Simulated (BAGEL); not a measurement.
# UHF/3-21G (density fitting with qzvpp-jkfit) run of AlClOF (SMILES [O][Al]([F])[Cl])

What is the vertical ionisation energy of AlClOF at UHF/3-21G (density fitting with qzvpp-jkfit)? 

The calculation is run with BAGEL 1.2.2.

1 further run of the same task is left out (it didn't finish).

### 1 The system as given

The species is AlClOF (4 atoms), meant as a doublet with charge 0. As SMILES, `[O][Al]([F])[Cl]`. The shape is that of a PBE0-D4/def2-TZVP optimisation.

Bond lengths: O1–Al2 1.724 Å, Al2–F3 1.632 Å, Al2–Cl4 2.063 Å. Angles: O1–Al2–F3 118.6°, O1–Al2–Cl4 118.4°, F3–Al2–Cl4 122.9°.

### 2 A single-point energy at UHF/3-21G (density fitting with qzvpp-jkfit)

Input file input.json:

```json
{ "bagel": [

{
  "title": "molecule",
  "basis": "3-21g",
  "df_basis": "qzvpp-jkfit",
  "angstrom": "true",
  "geometry": [
    { "atom": "O", "xyz": [    0.993300,    0.591700,    1.294800 ] },
    { "atom": "Al", "xyz": [    0.061900,   -0.095200,    0.016700 ] },
    { "atom": "F", "xyz": [    0.278100,   -1.671200,   -0.348900 ] },
    { "atom": "Cl", "xyz": [   -1.277700,    1.114400,   -0.982900 ] }
  ]
},
{ "title": "uhf", "nopen": 1 },
{ "title": "print", "file": "orbitals.molden", "orbitals": "true" }

]}
```

Run with:

```bash
$ BAGEL_NUM_THREADS=1 BAGEL input.json > input.out
```

What it wrote:

```text
* using 1 threads per process

  ===============================================================
  ===============================================================

  *** Geometry ***

  { "atom" : "O", "xyz" : [      1.877065,      1.118151,      2.446817 ] },
  { "atom" : "Al", "xyz" : [      0.116974,     -0.179902,      0.031558 ] },
  { "atom" : "F", "xyz" : [      0.525533,     -3.158110,     -0.659325 ] },
  { "atom" : "Cl", "xyz" : [     -2.414503,      2.105911,     -1.857412 ] },

  Number of auxiliary basis functions:      410

  Since a DF basis is specified, we compute 2- and 3-index integrals:
    o Being stored without compression. Storage requirement is 0.006 GB

  Number of basis functions:       44
  Number of electrons      :       47

    * METHOD: MOLECULE                             0.09

  *** Open-shell HF ***

  === Nuclear Repulsion ===
   186.7056535668

      * DIIS with orbital gradients will be used.

  === UHF iteration (3-21g) ===
      0       -871.04722701          0.07190730           0.04
      1       -871.22506646          0.05755918           0.04
      2       -871.34336951          0.03129208           0.04
      3       -871.38685194          0.00255351           0.04
      4       -871.38870680          0.00103450           0.04
      5       -871.38903729          0.00079661           0.04
      6       -871.38925543          0.00067054           0.04
      7       -871.38964017          0.00047498           0.04
      8       -871.38996756          0.00013850           0.04
      9       -871.38999622          0.00004398           0.04
     10       -871.39000180          0.00001860           0.04
     11       -871.39000412          0.00000506           0.04
     12       -871.39000446          0.00000239           0.04
     13       -871.39000456          0.00000113           0.04
     14       -871.39000458          0.00000051           0.04
     15       -871.39000458          0.00000031           0.04
     16       -871.39000458          0.00000024           0.04
     17       -871.39000458          0.00000020           0.04
     18       -871.39000458          0.00000013           0.04
     19       -871.39000458          0.00000006           0.04
     20       -871.39000458          0.00000003           0.04
     21       -871.39000458          0.00000002           0.04
     22       -871.39000458          0.00000001           0.04
    * SCF iteration converged.

    * S^2 (UHF) is 0.7541

    * Permanent dipole moment:
           (   -0.095204,     0.177531,    -0.036075) a.u.

    * METHOD: UHF                                  0.98

    * METHOD: PRINT                                0.00

  ===============================================================
```

It took 1.2 s on 1 thread of Arm Neoverse V2, shared host; peak memory 0.081 GiB.

### 3 The singlet cation at the same level

Input file hf.json:

```json
{ "bagel" : [

{
  "title" : "molecule",
  "basis" : "3-21g",
  "df_basis" : "qzvpp-jkfit",
  "angstrom" : true,
  "geometry" : [
    { "atom" : "O", "xyz" : [    0.993300,    0.591700,    1.294800 ] },
    { "atom" : "Al", "xyz" : [    0.061900,   -0.095200,    0.016700 ] },
    { "atom" : "F", "xyz" : [    0.278100,   -1.671200,   -0.348900 ] },
    { "atom" : "Cl", "xyz" : [   -1.277700,    1.114400,   -0.982900 ] }
  ]
},
{ "title" : "hf", "charge" : 1 },
{ "title" : "print", "file" : "orbitals.molden", "orbitals" : true }

]}
```

Run with:

```bash
$ BAGEL_NUM_THREADS=1 BAGEL hf.json > hf.out
```

What it wrote:

```text
* using 1 threads per process

  ===============================================================
  ===============================================================

  *** Geometry ***

  { "atom" : "O", "xyz" : [      1.877065,      1.118151,      2.446817 ] },
  { "atom" : "Al", "xyz" : [      0.116974,     -0.179902,      0.031558 ] },
  { "atom" : "F", "xyz" : [      0.525533,     -3.158110,     -0.659325 ] },
  { "atom" : "Cl", "xyz" : [     -2.414503,      2.105911,     -1.857412 ] },

  Number of auxiliary basis functions:      410

  Since a DF basis is specified, we compute 2- and 3-index integrals:
    o Being stored without compression. Storage requirement is 0.006 GB

  Number of basis functions:       44
  Number of electrons      :       47

    * METHOD: MOLECULE                             0.09

  *** RHF ***

  === Nuclear Repulsion ===
   186.7056535668

      * DIIS with orbital gradients will be used.

  === RHF iteration (3-21g) ===
      0       -870.60692665          0.03309464           0.02
      1       -870.70042276          0.02900787           0.02
      2       -870.84691169          0.00423790           0.02
      3       -870.85882674          0.00318091           0.02
      4       -870.86296587          0.00122301           0.02
      5       -870.86517191          0.00051316           0.02
      6       -870.86548174          0.00034043           0.02
      7       -870.86558429          0.00028660           0.02
      8       -870.86568039          0.00024275           0.02
      9       -870.86582644          0.00014767           0.02
     10       -870.86590551          0.00003569           0.02
     11       -870.86590737          0.00001265           0.02
     12       -870.86590749          0.00000437           0.02
     13       -870.86590750          0.00000162           0.02
     14       -870.86590750          0.00000072           0.02
     15       -870.86590750          0.00000049           0.02
     16       -870.86590750          0.00000037           0.02
     17       -870.86590750          0.00000030           0.02
     18       -870.86590750          0.00000022           0.02
     19       -870.86590750          0.00000013           0.02
     20       -870.86590750          0.00000006           0.02
     21       -870.86590750          0.00000002           0.02
     22       -870.86590750          0.00000001           0.02
     23       -870.86590750          0.00000001           0.02
    * SCF iteration converged.

    * Permanent dipole moment:
           (   -1.316246,    -0.495105,    -1.624663) a.u.

    * METHOD: HF                                   0.53

    * METHOD: PRINT                                0.00

  ===============================================================
```

Run time: 0.78 s. Hardware: 1 thread of Arm Neoverse V2, shared host; peak memory 0.081 GiB.

### 4 What came out

At UHF/3-21G (density fitting with qzvpp-jkfit):

```
                                          quantity          value
                      doublet AlClOF: total energy  -871.39000 Eh
                     doublet AlClOF: dipole moment         0.52 D
                              doublet AlClOF: ⟨S²⟩          0.754
                      singlet cation: total energy  -870.86591 Eh
                       singlet cation: HOMO energy      -19.15 eV
                       singlet cation: LUMO energy      -11.73 eV
                     singlet cation: HOMO–LUMO gap        7.42 eV
vertical ionisation energy (to the singlet cation)      14.261 eV
```

The vertical ionisation energy comes to 14.26 eV (1376 kJ/mol). Only the singlet of the ionised species was computed; a triplet could lie lower.
